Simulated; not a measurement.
# LaTlO2: a trial structure relaxed

Computed with an electronic-structure code (DFT PBE, scalar-relativistic, plane waves, PAW, unless a step's input says otherwise).

### Step 1. The system as given

It takes space group P-3m1 (No. 164, trigonal). The conventional cell has a = 3.867 Å, b = 3.867 Å, c = 6.266 Å, α = 90.00°, β = 90.00°, γ = 120.00°. La (site symmetry -3m) has 6 O at 2.73 Å and 2 Tl at 3.13 Å as nearest neighbours. Tl (site symmetry -3m) has 6 O at 2.72 Å as nearest neighbours. O (site symmetry 3m) has 3 Tl at 2.72 Å and 3 La at 2.73 Å as nearest neighbours.

Coordinates:

```cif
data_structure
_symmetry_space_group_name_H-M 'P 1'
_symmetry_Int_Tables_number 1
_cell_length_a 3.8673
_cell_length_b 3.8673
_cell_length_c 6.2659
_cell_angle_alpha 90.000
_cell_angle_beta 90.000
_cell_angle_gamma 120.000
_cell_volume 81.16
loop_
_atom_site_label
_atom_site_type_symbol
_atom_site_fract_x
_atom_site_fract_y
_atom_site_fract_z
_atom_site_occupancy
La1 La 0.00000 0.00000 0.00000 1
Tl1 Tl 0.00000 0.00000 0.50000 1
O1 O 0.66667 0.33333 0.74858 1
O2 O 0.33333 0.66667 0.25142 1
```

Recipe of the guess: species swapped into a database cell of TmAgTe2 (P-3m1, No. 164), with La on the Tm sites, Tl on the Ag sites and O on the Te sites. The dimensions are guesses.

### Step 2. Probe: one point on a coarse mesh

Contents of input.yaml:

```yaml
crystal:
  lattice:
    - [3.86725889, 0.0, 0.0]
    - [-1.93362945, 3.34914445, 0.0]
    - [0.0, 0.0, 6.26585361]
  atoms:
    - { symbol: La, position: [0.0, 0.0, 0.0] }
    - { symbol: Tl, position: [0.0, 0.0, 0.5] }
    - { symbol: O, position: [0.66666667, 0.33333333, 0.74858373] }
    - { symbol: O, position: [0.33333333, 0.66666667, 0.25141627] }
basis:
  ecutwfc: 420
kpoints:
  mp_grid: { grid: [6, 6, 4] }
hamiltonian:
  xc: pbe
scf:
  occupations: { method: gaussian, width: 0.1 }
  lower_state_search: "off"
output:
  forces: true
  stress: true
  eigenvalues: true
```

Launch:

```sh
dft run input.yaml --threads 1 --pin off --max-ram 2048MiB --backend cpu --events-out ev --progress --plain --runs-dir out
```

Q: Estimate wall time and peak memory on 1 thread of Arm Neoverse V1, shared host.

About 3.1 s, with a peak of 0.36 GiB.
